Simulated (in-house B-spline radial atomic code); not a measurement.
# Mt³⁴⁺: excited configurations in jj coupling

Wanted: excitation energies of Mt³⁴⁺ as differences of total energies (ΔSCF).

Program: in-house B-spline radial atomic code version 1. Level of theory: Dirac-Hartree-Fock, average of configuration, Fermi nucleus, basis-set limit. These are calculated values, not measurements, unless marked.

## Step 1: What is computed

- element: meitnerium (Z = 109)
- charge: +34
- electrons: 75
- configuration: 1s2 2s2 2p6 3s2 3p6 3d10 4s2 4p6 4d10 4f14 5s2 5p6 5d-4 5d+3
- Hamiltonian: Dirac-Coulomb
- nucleus: Fermi, rms radius 6.020 fm

In configurations, a minus sign after the shell means j = l − 1/2 and a plus sign j = l + 1/2; the count of electrons follows.

Input settings:

```ini
Z = 109
electrons = 75.0
configuration = 1s2 2s2 2p6 3s2 3p6 3d10 4s2 4p6 4d10 4f14 5s2 5p6 5d-4 5d+3
hamiltonian = dirac
method = hf
spin_polarised = False
nucleus = fermi
rms_radius = 6.019619753085271
mass_number = 277
atomic_mass = 277.153525
speed_of_light = 137.035999084
```

The reference is known from an earlier run: -43413.369652 hartree in all. Up to eight levels, counted from the top:

```tsv
orbital	occupation	energy (eV)	<r> (bohr)
4d5/2	6	-2430.03	0.2780
4f5/2	6	-1950.56	0.2567
4f7/2	8	-1918.06	0.2617
5s1/2	2	-1670.19	0.4639
5p1/2	2	-1562.76	0.4697
5p3/2	4	-1352.44	0.5328
5d3/2	4	-1188.59	0.5486
5d5/2	3	-1154.52	0.5655
```

## Step 2: Configuration 1s2 2s2 2p6 3s2 3p6 3d10 4s2 4p6 4d10 4f14 5s2 5p-1 5p+4 5d-4 5d+3 7s1

Settings: those of step 1 with these lines changed.

```diff
@@ -2,3 +2,3 @@
 electrons = 75.0
-configuration = 1s2 2s2 2p6 3s2 3p6 3d10 4s2 4p6 4d10 4f14 5s2 5p6 5d-4 5d+3
+configuration = 1s2 2s2 2p6 3s2 3p6 3d10 4s2 4p6 4d10 4f14 5s2 5p-1 5p+4 5d-4 5d+3 7s1
 hamiltonian = dirac
```

The program writes no log. Results of the run, from its result record (rounded, main fields):

```text
{
  "status": "converged",
  "scf [iteration, energy, orbital gradient]": [
    [1, -43161.9884911, 7.88],
    [2, -43352.0773191, 2.66],
    [3, -43375.0679759, 0.9],
    [4, -43377.666928, 0.299],
    [5, -43377.9448123, 0.0992],
    [6, -43377.9842244, 0.0027],
    [7, -43377.9842357, 0.000188],
    [8, -43377.9842357, 8.42e-06],
    [9, -43377.9842357, 1.63e-07]
  ],
  "energy [hartree]": {"total": -43377.9842357, "kinetic": 60219.3868806, "nuclear": -115495.752783, "coulomb": 12490.4921983, "exact_exchange": -592.110531109},
  "breit [hartree]": {"gaunt": 79.27703, "retardation": -8.076926, "frequency_dependence": -2.266556},
  "qed [hartree]": {"self_energy": 74.94348, "uehling": -25.33331, "wichmann_kroll": 1.574998},
  "recoil [hartree]": 0.04347816,
  "total_with_corrections [hartree]": -43257.8220505,
  "orbitals [hartree, bohr; first row names the columns]": [
    ["name", "occ", "eps", "<r>"],
    ["1s1/2", 2.0, -6611.3927, 0.010342],
    ["2s1/2", 2.0, -1365.8035, 0.042437],
    ["2p1/2", 2.0, -1327.2192, 0.033253],
    ["2p3/2", 4.0, -985.3392, 0.046066],
    ["3s1/2", 2.0, -395.95907, 0.11192],
    ["3p1/2", 2.0, -377.79029, 0.10387],
    ["3p3/2", 4.0, -294.91494, 0.12652],
    ["3d3/2", 4.0, -267.19532, 0.10813],
    ["3d5/2", 6.0, -252.58116, 0.11441],
    ["4s1/2", 2.0, -140.57424, 0.23942],
    ["4p1/2", 2.0, -131.81099, 0.23548],
    ["4p3/2", 4.0, -107.93561, 0.27509],
    ["4d3/2", 4.0, -94.445461, 0.26624],
    ["4d5/2", 6.0, -90.36334, 0.27758],
    ["4f5/2", 6.0, -72.749056, 0.25623],
    ["4f7/2", 8.0, -71.563172, 0.26123],
    ["5s1/2", 2.0, -62.063339, 0.46229],
    ["5p1/2", 1.0, -58.318014, 0.46757],
    ["5p3/2", 4.0, -50.408037, 0.53033],
    ["5d3/2", 4.0, -44.267319, 0.54603],
    ["5d5/2", 3.0, -43.124669, 0.5617],
    ["7s1/2", 1.0, -21.99367, 1.2076]
  ],
  "sum_r [bohr^k]": {"-1": 1060.266, "1": 19.41111, "2": 8.83191},
  "energy_minus_base [hartree]": 35.3854163,
  "energy_minus_base_with_corrections [hartree]": 35.2717633
}
```

Run time: 0.89 s. Hardware: 1 thread, shared host.

energy_minus_base is the energy less that of the reference run.

## Step 3: Run with 1s2 2s2 2p6 3s2 3p6 3d10 4s2 4p6 4d10 4f14 5s2 5p6 5d-1 5d+6

Settings: those of step 2 with these lines changed.

```diff
@@ -2,3 +2,3 @@
 electrons = 75.0
-configuration = 1s2 2s2 2p6 3s2 3p6 3d10 4s2 4p6 4d10 4f14 5s2 5p-1 5p+4 5d-4 5d+3 7s1
+configuration = 1s2 2s2 2p6 3s2 3p6 3d10 4s2 4p6 4d10 4f14 5s2 5p6 5d-1 5d+6
 hamiltonian = dirac
```

Result record:

```text
{
  "status": "converged",
  "scf [iteration, energy, orbital gradient]": [
    [1, -43196.5638367, 7.46],
    [2, -43383.9914761, 2.57],
    [3, -43406.892081, 0.842],
    [4, -43409.47733, 0.273],
    [5, -43409.754525, 0.0935],
    [6, -43409.7936036, 0.00286],
    [7, -43409.7936153, 0.000238],
    [8, -43409.7936154, 8.97e-06],
    [9, -43409.7936154, 1.39e-07]
  ],
  "energy [hartree]": {"total": -43409.7936154, "kinetic": 60264.7062351, "nuclear": -115642.373408, "coulomb": 12564.5416013, "exact_exchange": -596.668044101},
  "breit [hartree]": {"gaunt": 79.35429, "retardation": -8.088662, "frequency_dependence": -2.264197},
  "qed [hartree]": {"self_energy": 74.95102, "uehling": -25.33534, "wichmann_kroll": 1.575315},
  "recoil [hartree]": 0.04334041,
  "total_with_corrections [hartree]": -43289.5578508,
  "orbitals [hartree, bohr; first row names the columns]": [
    ["name", "occ", "eps", "<r>"],
    ["1s1/2", 2.0, -6610.1133, 0.010342],
    ["2s1/2", 2.0, -1364.6696, 0.042439],
    ["2p1/2", 2.0, -1326.0527, 0.033252],
    ["2p3/2", 4.0, -984.25809, 0.046068],
    ["3s1/2", 2.0, -394.89202, 0.11193],
    ["3p1/2", 2.0, -376.73786, 0.10386],
    ["3p3/2", 4.0, -293.87163, 0.12654],
    ["3d3/2", 4.0, -266.06274, 0.10817],
    ["3d5/2", 6.0, -251.56378, 0.11441],
    ["4s1/2", 2.0, -139.60627, 0.23954],
    ["4p1/2", 2.0, -130.82936, 0.23544],
    ["4p3/2", 4.0, -107.01225, 0.27532],
    ["4d3/2", 4.0, -93.395035, 0.26711],
    ["4d5/2", 6.0, -89.493681, 0.27743],
    ["4f5/2", 6.0, -71.756478, 0.25658],
    ["4f7/2", 8.0, -70.631941, 0.26169],
    ["5s1/2", 2.0, -61.446273, 0.46371],
    ["5p1/2", 2.0, -57.12371, 0.46858],
    ["5p3/2", 4.0, -49.963097, 0.53246],
    ["5d3/2", 1.0, -43.690104, 0.54786],
    ["5d5/2", 6.0, -42.516225, 0.5653]
  ],
  "sum_r [bohr^k]": {"-1": 1061.611, "1": 18.76459, "2": 7.567612},
  "energy_minus_base [hartree]": 3.57603659,
  "energy_minus_base_with_corrections [hartree]": 3.53596296
}
```

Run time: 0.78 s. Hardware: 1 thread, shared host.

Radial density 4πr²n(r) and radial functions P(r) = rR(r):

```tsv
r (bohr)	4πr²n	5p3/2	5d5/2
0.00109	67.52	0.0080	0.0001
0.00161	97.87	0.0158	0.0002
0.00239	134.3	0.0313	0.0005
0.00355	169.6	0.0604	0.0015
0.00528	190.9	0.1134	0.0045
0.00783	186.6	0.2012	0.0128
0.0116	166.4	0.3297	0.0350
0.0173	168.6	0.4783	0.0908
0.0256	207.4	0.5479	0.2098
0.0380	212.8	0.3637	0.4203
0.0565	180.8	-0.1854	0.6613
0.0838	216.7	-0.7188	0.6535
0.124	180.7	-0.3603	0.0406
0.185	154.5	0.8192	-0.8647
0.274	142.9	0.6715	-0.6291
0.407	60.72	-1.1482	0.9568
0.605	35.15	-1.5525	1.5657
0.898	3.808	-0.4725	0.6232
1.33	0.02759	-0.0304	0.0593
1.98	3.627e-06	-0.0002	0.0007
```

Clear maxima of the radial density (full grid of the record): 0.0064, 0.031, 0.084, 0.23 bohr.

## Step 4: Configuration 1s2 2s2 2p6 3s2 3p6 3d10 4s2 4p6 4d10 4f14 5s2 5p6 5d-3 5d+4

Settings: those of step 3 with these lines changed.

```diff
@@ -2,3 +2,3 @@
 electrons = 75.0
-configuration = 1s2 2s2 2p6 3s2 3p6 3d10 4s2 4p6 4d10 4f14 5s2 5p6 5d-1 5d+6
+configuration = 1s2 2s2 2p6 3s2 3p6 3d10 4s2 4p6 4d10 4f14 5s2 5p6 5d-3 5d+4
 hamiltonian = dirac
```

Result record:

```text
{
  "status": "converged",
  "scf [iteration, energy, orbital gradient]": [
    [1, -43199.2061837, 8.08],
    [2, -43385.9362421, 2.79],
    [3, -43409.2326186, 0.91],
    [4, -43411.8375589, 0.294],
    [5, -43412.1117231, 0.101],
    [6, -43412.1515291, 0.00284],
    [7, -43412.1515407, 0.000212],
    [8, -43412.1515408, 9.25e-06],
    [9, -43412.1515408, 2.2e-07]
  ],
  "energy [hartree]": {"total": -43412.1515408, "kinetic": 60271.958785, "nuclear": -115658.025887, "coulomb": 12569.3808542, "exact_exchange": -595.465292743},
  "breit [hartree]": {"gaunt": 79.38335, "retardation": -8.088518, "frequency_dependence": -2.26225},
  "qed [hartree]": {"self_energy": 74.94541, "uehling": -25.33499, "wichmann_kroll": 1.575294},
  "recoil [hartree]": 0.04334379,
  "total_with_corrections [hartree]": -43291.8899016,
  "orbitals [hartree, bohr; first row names the columns]": [
    ["name", "occ", "eps", "<r>"],
    ["1s1/2", 2.0, -6609.9665, 0.010342],
    ["2s1/2", 2.0, -1364.5446, 0.042439],
    ["2p1/2", 2.0, -1325.9594, 0.033253],
    ["2p3/2", 4.0, -984.10788, 0.046068],
    ["3s1/2", 2.0, -394.79891, 0.11193],
    ["3p1/2", 2.0, -376.65725, 0.10386],
    ["3p3/2", 4.0, -293.7732, 0.12654],
    ["3d3/2", 4.0, -266.01944, 0.10816],
    ["3d5/2", 6.0, -251.4415, 0.11443],
    ["4s1/2", 2.0, -139.52407, 0.23956],
    ["4p1/2", 2.0, -130.79602, 0.23537],
    ["4p3/2", 4.0, -106.92081, 0.27537],
    ["4d3/2", 4.0, -93.397537, 0.26705],
    ["4d5/2", 6.0, -89.365902, 0.2779],
    ["4f5/2", 6.0, -71.706937, 0.25669],
    ["4f7/2", 8.0, -70.53583, 0.2617],
    ["5s1/2", 2.0, -61.401228, 0.46383],
    ["5p1/2", 2.0, -57.328419, 0.46935],
    ["5p3/2", 4.0, -49.788549, 0.53269],
    ["5d3/2", 3.0, -43.683551, 0.54811],
    ["5d5/2", 4.0, -42.457546, 0.56532]
  ],
  "sum_r [bohr^k]": {"-1": 1061.754, "1": 18.73672, "2": 7.532251},
  "energy_minus_base [hartree]": 1.21811122,
  "energy_minus_base_with_corrections [hartree]": 1.20391214
}
```

It took 0.77 s on 1 thread, shared host.

## Step 5: Energies above the reference

| net move | configuration | energy above the reference (eV) | with Breit, QED, recoil (eV) | largest <r> (bohr) |
| --- | --- | --- | --- | --- |
| 5d3/2 → 5d5/2 | 1s2 2s2 2p6 3s2 3p6 3d10 4s2 4p6 4d10 4f14 5s2 5p6 5d-3 5d+4 | 33.146 | 32.760 | 0.565 |
| 3×5d3/2 → 3×5d5/2 | 1s2 2s2 2p6 3s2 3p6 3d10 4s2 4p6 4d10 4f14 5s2 5p6 5d-1 5d+6 | 97.309 | 96.218 | 0.565 |
| 5p1/2 → 7s | 1s2 2s2 2p6 3s2 3p6 3d10 4s2 4p6 4d10 4f14 5s2 5p-1 5p+4 5d-4 5d+3 7s1 | 962.89 | 959.79 | 1.21 |

What this shows: The energies run from 33.146 eV (5d3/2 → 5d5/2) to 962.89 eV (5p1/2 → 7s). These are averages over configurations, without correlation, not spectroscopic levels.
